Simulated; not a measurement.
# MgTe4: what a guessed cell relaxes into, part 3 of 3

Aim: relax a trial structure of MgTe4 and see where it ends.

DFT PBE, scalar-relativistic, plane waves, PAW. Earlier steps stand in the parts before.

## 4. Full relaxation

The end of the coarse run is made exact in the group found at a tolerance of 0.06 Å and reduced to its primitive cell, now 5 atoms.

input.yaml

```yaml
crystal:
  lattice:
    - [5.4035381963, 0.0, 0.0]
    - [0.0, 5.4035381963, 0.0]
    - [0.0, 0.0, 5.4035381963]
  atoms:
    - { symbol: Mg, position: [0.0, 0.0, 0.0] }
    - { symbol: Te, position: [0.5, 0.0, 0.0] }
    - { symbol: Te, position: [0.0, 0.5, 0.0] }
    - { symbol: Te, position: [0.0, 0.0, 0.5] }
    - { symbol: Te, position: [0.5, 0.5, 0.5] }
basis:
  ecutwfc: 420
kpoints:
  mp_grid: { grid: [8, 8, 8] }
hamiltonian:
  xc: pbe
scf:
  occupations: { method: gaussian, width: 0.1 }
output:
  forces: true
  stress: true
  eigenvalues: true
relax:
  adjacent_minimum: "off"
  f_tol: 0.01
  max_steps: 80
  cell: { stress_tol: 0.05 }
```

Launch:

```console
> dft run input.yaml --threads 1 --pin off --max-ram 2560MiB --backend cpu --events-out ev --progress --plain --runs-dir out
```

The log of the run:

```text
Warning: RAYON_NUM_THREADS=1 ignored (pool sized by the plan → 1); use --threads N
Engine: dft, x86_64-unknown-linux-gnu
Pseudopotentials: kind: paw
Pseudopotential: Mg, paw, valence charge 10, recommended cutoff 420 eV (normal), Mg.paw
Pseudopotential: Te, paw, valence charge 16, recommended cutoff 420 eV (normal), Te.paw
Functional definition: PBE
  parameter kappa = 0.804
  parameter beta = 0.06672455060314922
  exchange = pbe_x(kappa = kappa, mu = beta*pi^2/3)
  correlation = pbe_c(beta = beta)
Crystal: 5 atoms, lattice volume = 157.774 Å³
Basis set: ecut = 420 eV, 3071 PW (Γ), exchange–correlation on 80×80×80 points (8 copies of the dense FFT grid, shifted against one another)
Bands: 45, of which v1, the nominal top of the filled ones, is band 37 counted from 1 (36 counted from 0)
Symmetry: 48 space group operations
Space group: Pm-3m (ITA 221), of the structure as read, at distance tolerance 5.4e-5 Å
k-points: 35 of 512
Non-local potential: Mg, projectors of the file, l = 0: 3, l = 1: 2, l = 2: 1
Non-local potential: Te, projectors of the file, l = 0: 2, l = 1: 2, l = 2: 2, l = 3: 2
PAW form: soft (Blöchl's): semilocal exchange-correlation on the pseudo side does not see the compensation charge
PAW one-centre angular grid: Mg, 110 points (default); XC on 64 Gauss nodes
PAW one-centre angular grid: Te, 590 points (default); XC on 64 Gauss nodes
Initial density: superposition of atomic densities (neutral atoms: chi_scale 0, normalization atom), corrected by the library's trained network
Initial wavefunctions: pseudopotential atomic-orbital guess
Functional: x = pbe(κ = 0.804, μ = 0.2195149727645171), c = pbe(β = 0.06672455060314922)
SCF iter   1: F=—  HF=-29842.234116 eV  |F-HF|=—  |Δ(HF+E_count)|=         —  Δρ=3.25e-3  dr2=6.55e-2  ethr=1.77e-3  ⟨swp⟩=11.6  Hψ=7172  notcnv=0  defer=14
preconditioner: auto → Kerker (q_TF=auto, 2.405 Å⁻¹)  [metal: Δε(μ)=0.033 eV  Ē_g=8.453 eV  σ=0.100 eV  W_gap=0.18  n_scr=32 (ndim 8)  ℏωp=15.1 eV  f_vac=0.005  D(μ)=5.92/eV (n_scr^D=56)]
SCF iter   2: F=—  HF=-29842.227630 eV  |F-HF|=—  |Δ(HF+E_count)|=   6.49e-3  Δρ=1.92e-3  dr2=2.42e-2  ethr=8.86e-5  ⟨swp⟩=1.7  Hψ=1914  notcnv=0  defer=18
SCF iter   3: F=—  HF=-29842.224623 eV  |F-HF|=—  |Δ(HF+E_count)|=   3.01e-3  Δρ=2.60e-4  dr2=1.36e-4  ethr=3.27e-5  ⟨swp⟩=1.8  Hψ=1542  notcnv=0  defer=18
SCF iter   4: F=—  HF=-29842.224524 eV  |F-HF|=—  |Δ(HF+E_count)|=   9.97e-5  Δρ=1.02e-4  dr2=1.12e-5  ethr=1.84e-7  ⟨swp⟩=2.5  Hψ=2837  notcnv=0  defer=18
SCF iter   5: F=—  HF=-29842.224525 eV  |F-HF|=—  |Δ(HF+E_count)|=   1.37e-6  Δρ=2.84e-5  dr2=1.71e-6  ethr=1.52e-8  ⟨swp⟩=2.1  Hψ=2760  notcnv=0  defer=18
SCF iter   6: F=—  HF=-29842.224525 eV  |F-HF|=—  |Δ(HF+E_count)|=   5.19e-7  Δρ=1.01e-5  dr2=2.19e-7  ethr=2.32e-9  ⟨swp⟩=2.0  Hψ=2753  notcnv=0  defer=18
SCF iter   7: F=-29842.224525 eV  HF=-29842.224525 eV  |F-HF|=2.12e-8  |Δ(HF+E_count)|=   4.59e-8  Δρ=3.93e-6  dr2=5.54e-8  ethr=1.35e-10  ⟨swp⟩=11.4  Hψ=7568  notcnv=0
SCF 1 converged in 7 iterations: F = -29842.224525 eV  dr2 = 5.54e-8
relax step   1: F+E_penalty+E_count = -29842.22452539 eV  Δ(F+E_penalty+E_count) = +0.000e0 eV  max|allowed force component| = 1.323e-29 eV/Å  Δτ_max = 0.0000 Å  P = +0.373 GPa  Ω = 157.774 Å³  (7 SCF iters, dr2 threshold 1.00e-7 eV, accepted)
Crystal: 5 atoms, lattice volume = 159.225 Å³
Basis set: ecut = 420 eV, 3119 PW (Γ), exchange–correlation on 80×80×80 points (8 copies of the dense FFT grid, shifted against one another)
Initial density: handed on by an earlier stage of this run
Initial wavefunctions: those handed on with the density
iter 1 solved again at ethr=1.53e-6 eV; its pass at ethr=3.10e-3 eV (dr2=1.13e-3 eV) is discarded
SCF iter   1: F=—  HF=-29842.226529 eV  |F-HF|=—  |Δ(HF+E_count)|=         —  Δρ=3.85e-4  dr2=1.18e-3  ethr=1.53e-6  ⟨swp⟩=2.0  Hψ=7186  notcnv=0
preconditioner: auto → Kerker (q_TF=auto, 2.401 Å⁻¹)  [metal: Δε(μ)=0.003 eV  Ē_g=8.435 eV  σ=0.100 eV  W_gap=0.02  n_scr=32 (ndim 8)  ℏωp=15.0 eV  f_vac=0.005  D(μ)=5.97/eV (n_scr^D=56)]
SCF iter   2: F=—  HF=-29842.226387 eV  |F-HF|=—  |Δ(HF+E_count)|=   1.42e-4  Δρ=2.56e-4  dr2=5.55e-4  ethr=1.53e-6  ⟨swp⟩=1.0  Hψ=1575  notcnv=0
SCF iter   3: F=—  HF=-29842.226256 eV  |F-HF|=—  |Δ(HF+E_count)|=   1.31e-4  Δρ=6.57e-5  dr2=2.00e-5  ethr=7.50e-7  ⟨swp⟩=2.0  Hψ=1827  notcnv=0
SCF iter   4: F=—  HF=-29842.226236 eV  |F-HF|=—  |Δ(HF+E_count)|=   2.04e-5  Δρ=3.63e-5  dr2=4.36e-6  ethr=2.71e-8  ⟨swp⟩=2.0  Hψ=2833  notcnv=0
iter 5 did not close the SCF: its close was put off for the readings that it lacked (scf_convergence_deferred on its scf_iter line)
SCF iter   5: F=-29842.226235 eV  HF=-29842.226235 eV  |F-HF|=3.86e-8  |Δ(HF+E_count)|=   7.53e-7  Δρ=8.14e-6  dr2=1.87e-7  ethr=5.89e-9  ⟨swp⟩=2.1  Hψ=2851  notcnv=0
SCF iter   6: F=-29842.226235 eV  HF=-29842.226235 eV  |F-HF|=1.11e-8  |Δ(HF+E_count)|=   6.34e-8  Δρ=2.91e-6  dr2=2.69e-8  ethr=2.52e-10  ⟨swp⟩=3.7  Hψ=6421  notcnv=0
SCF 2 converged in 6 iterations: F = -29842.226235 eV  dr2 = 2.69e-8
relax step   2: F+E_penalty+E_count = -29842.22623530 eV  Δ(F+E_penalty+E_count) = -1.710e-3 eV  max|allowed force component| = 8.730e-30 eV/Å  Δτ_max = 0.0000 Å  P = +0.047 GPa  Ω = 159.225 Å³  energy of the carried Pulay correction = -1.823e-4 eV  (6 SCF iters, dr2 threshold 3.48e-7 eV, accepted)
Initial wavefunctions: pseudopotential atomic-orbital guess (no wavefunctions were taken with the density)
iter 1 solved again at ethr=5.20e-7 eV; its pass at ethr=3.10e-3 eV (dr2=3.85e-4 eV) is discarded
SCF iter   1: F=—  HF=-29842.226063 eV  |F-HF|=—  |Δ(HF+E_count)|=         —  Δρ=1.14e-4  dr2=4.72e-7  ethr=5.20e-7  ⟨swp⟩=3.0  Hψ=11236  notcnv=0
eigensolver tolerance schedule: the retry pair's looser diagonalisation over-reported the residual by 814.09 of it (diagonalisation noise at 0.16 of the residual, at the tolerance the schedule requests for it); recorded, not acted on — ethr = c·dr2/N_el stays at c = 1.0e-1
preconditioner: auto → Kerker (q_TF=auto, 2.401 Å⁻¹)  [metal: Δε(μ)=0.004 eV  Ē_g=8.436 eV  σ=0.100 eV  W_gap=0.02  n_scr=32 (ndim 8)  ℏωp=15.0 eV  f_vac=0.005  D(μ)=5.98/eV (n_scr^D=56)]
SCF iter   2: F=—  HF=-29842.226337 eV  |F-HF|=—  |Δ(HF+E_count)|=   2.74e-4  Δρ=5.77e-5  dr2=1.27e-7  ethr=6.38e-10  ⟨swp⟩=3.1  Hψ=3446  notcnv=0
SCF iter   3: F=—  HF=-29842.226427 eV  |F-HF|=—  |Δ(HF+E_count)|=   9.01e-5  Δρ=4.74e-6  dr2=5.82e-9  ethr=1.72e-10  ⟨swp⟩=2.0  Hψ=2800  notcnv=0
SCF iter   4: F=—  HF=-29842.226427 eV  |F-HF|=—  |Δ(HF+E_count)|=   5.21e-7  Δρ=9.52e-7  dr2=2.29e-9  ethr=7.87e-12  ⟨swp⟩=2.1  Hψ=2741  notcnv=0
SCF iter   5: F=—  HF=-29842.226427 eV  |F-HF|=—  |Δ(HF+E_count)|=   3.62e-9  Δρ=4.74e-7  dr2=5.47e-10  ethr=3.10e-12  ⟨swp⟩=2.0  Hψ=1769  notcnv=0
SCF iter   6: F=-29842.226427 eV  HF=-29842.226427 eV  |F-HF|=1.09e-11  |Δ(HF+E_count)|=   2.34e-9  Δρ=9.97e-8  dr2=1.81e-11  ethr=1.00e-12  ⟨swp⟩=4.5  Hψ=6897  notcnv=0
SCF 3 converged in 6 iterations: F = -29842.226427 eV  dr2 = 1.81e-11
relax step   3: F+E_penalty+E_count = -29842.22642721 eV  Δ(F+E_penalty+E_count) = -1.919e-4 eV  max|allowed force component| = 3.931e-30 eV/Å  Δτ_max = 0.0000 Å  P = +0.047 GPa  Ω = 159.225 Å³  stress off target by 4.71e-2 GPa  SCF on the basis re-selected at this cell (its energy is not comparable with the rows above)  (6 SCF iters)
basis re-selected at this cell: Δ(F+E_penalty+E_count) = -1.919e-4 eV, ΔP = -0.000 GPa vs the last step (what re-selecting the basis moved, of the pressure what is left beyond the Pulay correction that the steps carried, after the strain that the cell walked since its last selection, with what the two solves' SCF thresholds leave and, on support functions, any second-order correction that the steps lacked; it is no measure of the basis error at this ecutwfc). This SCF's stress stands 4.71e-2 GPa from its target on what of the cell is left free (relax.cell.stress_tol is 5.00e-2 GPa) and its largest allowed force component is 3.93e-30 eV/Å (relax.f_tol is 1.00e-2 eV/Å): within both
SCF converged after 6 iterations
Free energy (F): -29842.226427 eV
Harris-Foulkes:  -29842.226427 eV  (|F-HF|=1.09e-11)
Internal energy: -29842.196524 eV  (E = F + TS)
E sigma→0 (E₀):  -29842.211476 eV
Entropy (-TS):   -0.029903 eV (-5.981 meV/atom)
Fermi energy:    7.442472 eV
--- Per-component energies (eV) ---
  E_band       = -1434.552389
  E_kinetic    = 794.041017
  E_local      = -6812.875820  (includes V_loc(G=0)·N_el)
  E_nonlocal   = -1146.110492
  E_hartree    = 3863.106037
  E_xc         = -523.075308
  E_vxc        = -449.761983  (∫ρ·V_xc dr)
  E_paw        = -18940.609381  (= ΣΔE_a)
  E_vpaw       = -1546.056747  (= ΣTr[D̂ρ^β])
  E_aug_tail   = -0.000718  (compensation charges beyond the density's cutoff)
  E_ewald      = -7076.671859
  E_smearing   = -0.029903  (= −TS)
  E_closure    = 0.000000  (closes the sum)
  Σ components = -29842.226427   (vs F -29842.226427, Δ=0.00e0)
--- Forces (eV/Å), atoms counted from 1 ---
  atom   1  Mg    -0.00000000    -0.00000000     0.00000000
  atom   2  Te    -0.00000000     0.00000000     0.00000000
  atom   3  Te    -0.00000000     0.00000000    -0.00000000
  atom   4  Te     0.00000000     0.00000000     0.00000000
  atom   5  Te    -0.00000000    -0.00000000    -0.00000000
  max |Σ_I F_I| component: 4.01e-30 eV/Å
--- Stress (GPa, compression-positive) ---
        0.047126      -0.000000      -0.000000
       -0.000000       0.047126      -0.000000
       -0.000000      -0.000000       0.047126
  P = ⅓ Tr σ = 0.0471 GPa (0.471 kbar)
--- Band table (eV; the first three rows and the last of 35) ---
  k-point 0: bands = ["-67.8477", "-34.6051", "-34.6051", "-34.6051", "-29.4068", "-29.4068", "-29.4058", "-29.4058", "-29.4058", "-29.0906", "-29.0906", "-29.0879", "-29.0879", "-29.0879", "-29.0857", "-29.0054", "-29.0054", "-29.0054", "-28.9948", "-28.9948", "-28.9948", "-28.9933", "-28.9876", "-28.9876", "-4.5454", "-2.4030", "-2.4027", "-2.4027", "3.4317", "3.4317", "3.4317", "6.2687", "6.2687", "6.2687", "6.9039", "6.9039", "6.9039", "8.9070", "8.9070", "8.9070", "9.3357", "11.8377", "11.8377", "11.8377", "11.8689"]
  k-point 1: bands = ["-67.8477", "-34.6052", "-34.6051", "-34.6051", "-29.4068", "-29.4068", "-29.4058", "-29.4058", "-29.4058", "-29.0906", "-29.0904", "-29.0879", "-29.0879", "-29.0879", "-29.0858", "-29.0054", "-29.0050", "-29.0050", "-28.9952", "-28.9952", "-28.9948", "-28.9930", "-28.9876", "-28.9876", "-4.4879", "-2.5250", "-2.3986", "-2.3951", "3.4973", "3.4973", "3.6059", "6.1078", "6.1755", "6.1755", "6.7995", "6.8460", "6.8460", "8.5767", "8.7768", "8.7768", "9.6769", "11.9013", "12.0654", "12.1654", "12.1993"]
  k-point 2: bands = ["-67.8477", "-34.6056", "-34.6051", "-34.6051", "-29.4068", "-29.4068", "-29.4058", "-29.4057", "-29.4057", "-29.0906", "-29.0900", "-29.0880", "-29.0880", "-29.0879", "-29.0863", "-29.0054", "-29.0039", "-29.0039", "-28.9964", "-28.9964", "-28.9948", "-28.9923", "-28.9876", "-28.9876", "-4.3190", "-2.8394", "-2.3887", "-2.3759", "3.6868", "3.6868", "4.0528", "5.8059", "5.8059", "5.8218", "6.5741", "6.9009", "6.9009", "7.8502", "8.4438", "8.4438", "10.4522", "12.0846", "12.6361", "12.9481", "13.1428"]
  k-point 34: bands = ["-67.8477", "-34.6062", "-34.6062", "-34.6062", "-29.4068", "-29.4068", "-29.4057", "-29.4057", "-29.4057", "-29.0896", "-29.0891", "-29.0891", "-29.0891", "-29.0872", "-29.0872", "-29.0012", "-29.0012", "-29.0012", "-28.9991", "-28.9991", "-28.9991", "-28.9873", "-28.9873", "-28.9873", "-3.0026", "-3.0026", "-3.0026", "-2.8002", "1.6981", "3.4818", "3.4818", "3.4818", "7.2380", "7.2380", "8.2488", "8.2488", "8.2488", "8.4084", "8.4084", "8.4084", "12.2839", "12.2839", "12.2839", "13.4479", "14.4976"]
--- Relaxed structure (2 steps of the walk, 2 accepted, 1 SCFs on fresh bases) ---
  F+E_penalty+E_count = -29842.22642721 eV   max|allowed force component| = 3.931e-30 eV/Å   (the final SCF, on the basis selected at the relaxed cell)
  cell:  # Å, volume = 159.2246 Å³
    - [5.420051443431998, -3.209883240645393e-35, 0.0]
    - [-3.209883240645393e-35, 5.420051443431998, 0.0]
    - [-3.209883240645393e-35, -9.62964972193618e-35, 5.420051443431998]
  atoms:
    - { symbol: Mg, position: [1.1880671974682502e-36, 2.0883993705496585e-38, -1.57790174663752e-37] }
    - { symbol: Te, position: [0.5, -2.3204437450551965e-39, 1.2066307474286917e-37] }
    - { symbol: Te, position: [-2.970167993670628e-37, 0.5, 7.425419984176564e-38] }
    - { symbol: Te, position: [-2.970167993670628e-37, 9.049730605715266e-38, 0.5] }
    - { symbol: Te, position: [0.5, 0.5, 0.5] }
```

Run time: 89 s. Hardware: 1 thread of Intel Xeon at 2.50GHz (Skylake/Cascade Lake), shared host; peak memory 0.53 GiB.

The steps of the relaxation:

| step | energy from step 1 (eV/cell) | largest force component (eV/Å) | pressure (GPa) | volume (Å³) |
| --- | --- | --- | --- | --- |
| 1 | 0.0000 | 0.0000 | 0.37 | 157.77 |
| 2 | -0.0017 | 0.0000 | 0.05 | 159.22 |
| 3 | -0.0019 | 0.0000 | 0.05 | 159.22 |

Step 1 is the start. Step 3 repeats the geometry before it on a plane-wave basis chosen anew for that cell, so its energy need not be comparable with the rows above.

|  | before | after | change |
| --- | --- | --- | --- |
| a (Å) | 5.404 | 5.420 | +0.3 % |
| b (Å) | 5.404 | 5.420 | +0.3 % |
| c (Å) | 5.404 | 5.420 | +0.3 % |
| volume (Å³/atom) | 31.55 | 31.84 | +0.9 % |
| shortest distance (Å) | 2.702 | 2.710 | +0.3 % |
| space group (0.01 Å) | Pm-3m | Pm-3m | same |

Forces and stress were held to the start's 48 operations: a distortion of lower symmetry was not tested.

## 5. Changing settings: n_extra_bands 2

input.yaml

```yaml
crystal:
  lattice:
    - [5.4200514434, 0.0, 0.0]
    - [0.0, 5.4200514434, 0.0]
    - [0.0, 0.0, 5.4200514434]
  atoms:
    - { symbol: Mg, position: [0.0, 0.0, 0.0] }
    - { symbol: Te, position: [0.5, 0.0, 0.0] }
    - { symbol: Te, position: [0.0, 0.5, 0.0] }
    - { symbol: Te, position: [0.0, 0.0, 0.5] }
    - { symbol: Te, position: [0.5, 0.5, 0.5] }
basis:
  ecutwfc: 420
kpoints:
  mp_grid: { grid: [8, 8, 8] }
hamiltonian:
  xc: pbe
scf:
  occupations: { method: gaussian, width: 0.1 }
  n_extra_bands: 2
output:
  forces: true
  eigenvalues: true
  stress: true
```

Launch:

```console
> dft run input.yaml --threads 1 --pin off --max-ram 2560MiB --backend cpu --events-out ev --progress --plain --runs-dir out
```

The log of the run (excerpt; [...] marks lines left out):

```text
Warning: RAYON_NUM_THREADS=1 ignored (pool sized by the plan → 1); use --threads N
scf.n_extra_bands = 2 over 37 filled bands (N_el = 74.0): the run solves 39 bands
[...]
[... 4 set-up lines as earlier in the session ...]
[...]
Crystal: 5 atoms, lattice volume = 159.225 Å³
[...]
  atom   2  Te     0.00000000    -0.00000000     0.00000000
  atom   3  Te     0.00000000     0.00000000    -0.00000000
  atom   4  Te     0.00000000     0.00000000    -0.00000000
  atom   5  Te     0.00000000    -0.00000000     0.00000000
[...]
--- Stress (GPa, compression-positive) ---
        0.047002      -0.000000       0.000000
       -0.000000       0.047002      -0.000000
        0.000000       0.000000       0.047002
  P = ⅓ Tr σ = 0.0470 GPa (0.470 kbar)
--- Band table (eV; the first three rows and the last of 35) ---
[...]
```

It took 28 s on 1 thread of Intel Xeon at 2.50GHz (Skylake/Cascade Lake), shared host; peak memory 0.5 GiB.

| run | ending | energy change | pressure (GPa) | gap (eV) | force (eV/Å) | cycles | time |
| --- | --- | --- | --- | --- | --- | --- | --- |
| step 4 | converged | 0 | 0.0 | 0.00 | 0.00 | - | 89 s |
| variant | converged | 0.0 meV/atom | 0.0 | 0.00 | 0.00 | 7 | 28 s |

With the changed band count the energy agrees within 0.5 meV/atom.

## 6. Results

This closing draws on all 3 parts. Changes of volume or cell count from the first structure of part 1.

```
                              quantity                                                                      value
symmetry at the end (tolerance 0.05 Å)                                                space group Pm-3m (No. 221)
                     conventional cell  a = 5.420 Å, b = 5.420 Å, c = 5.420 Å, α = 90.00°, β = 90.00°, γ = 90.00°
                                volume                                                              31.84 Å³/atom
              energy over the elements                                                              +0.28 eV/atom
                       gap on the mesh                                                               none (metal)
```

In words: The symmetry goes from space group Fm-3m (No. 225) to space group Pm-3m (No. 221), and the volume per atom shrinks by 9.0 % from the first guess. With a positive formation energy it can't be a ground state. No finished test with a distortion of lower symmetry is shown, so the end may be a saddle point. Spin-orbit coupling is left out for Te.
